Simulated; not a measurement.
# SrB2: the cost of one run

Computed with an electronic-structure code (DFT r2SCAN, scalar-relativistic, plane waves, PAW, unless a step's input says otherwise).

## 1. Starting point

Symmetry: P6/mmm, No. 191, hexagonal system. Conventional cell: a = 4.316 Å, b = 4.316 Å, c = 4.777 Å, α = 90.00°, β = 90.00°, γ = 120.00°. Sr (site symmetry 6/mmm) is surrounded by 12 Ga at 3.45 Å. Around Ga (site symmetry -6m2) lie 3 Ga at 2.49 Å.

Structure file:

```
CELL_PARAMETERS angstrom
4.31647 0.00000 0.00000
-2.15824 3.73818 0.00000
0.00000 0.00000 4.77745
ATOMIC_POSITIONS crystal
Sr 0.00000 0.00000 0.00000
Ga 0.33333 0.66667 0.50000
Ga 0.66667 0.33333 0.50000
```

It goes back to an entry of the Materials Project, which need not be the stable form.

It is the result of an earlier relaxation at this level (volume 25.70 Å³/atom; gap on the mesh: none (metal)).

## 2. Ga → B: the starting cell

SrB2 starts from the relaxed positions of SrGa2, with all lengths scaled by 0.880, a guess from tabulated radii.

## 3. A first look at the start (SrB2)

File input.yaml:

```yaml
crystal:
  lattice:
    - [3.7978506558, 0.0, 0.0]
    - [-1.8989253279, 3.2890351477, 0.0]
    - [0.0, 0.0, 4.2034380965]
  atoms:
    - { symbol: Sr, position: [0.0, 0.0, 0.0] }
    - { symbol: B, position: [0.3333333333, 0.6666666667, 0.5] }
    - { symbol: B, position: [0.6666666667, 0.3333333333, 0.5] }
basis:
  ecutwfc: 500
kpoints:
  mp_grid: { grid: [6, 6, 4] }
hamiltonian:
  xc: r2scan
scf:
  occupations: { method: gaussian, width: 0.1 }
output:
  forces: true
  stress: true
  eigenvalues: true
```

Started as:

```bash
$ dft run input.yaml --threads 1 --pin off --max-ram 1331MiB --backend cpu --events-out ev --progress --plain --runs-dir out
```

Q: Estimate wall time and peak memory on 1 thread of an x86-64 CPU, shared host.

About 2.5 s, with a peak of 0.48 GiB.
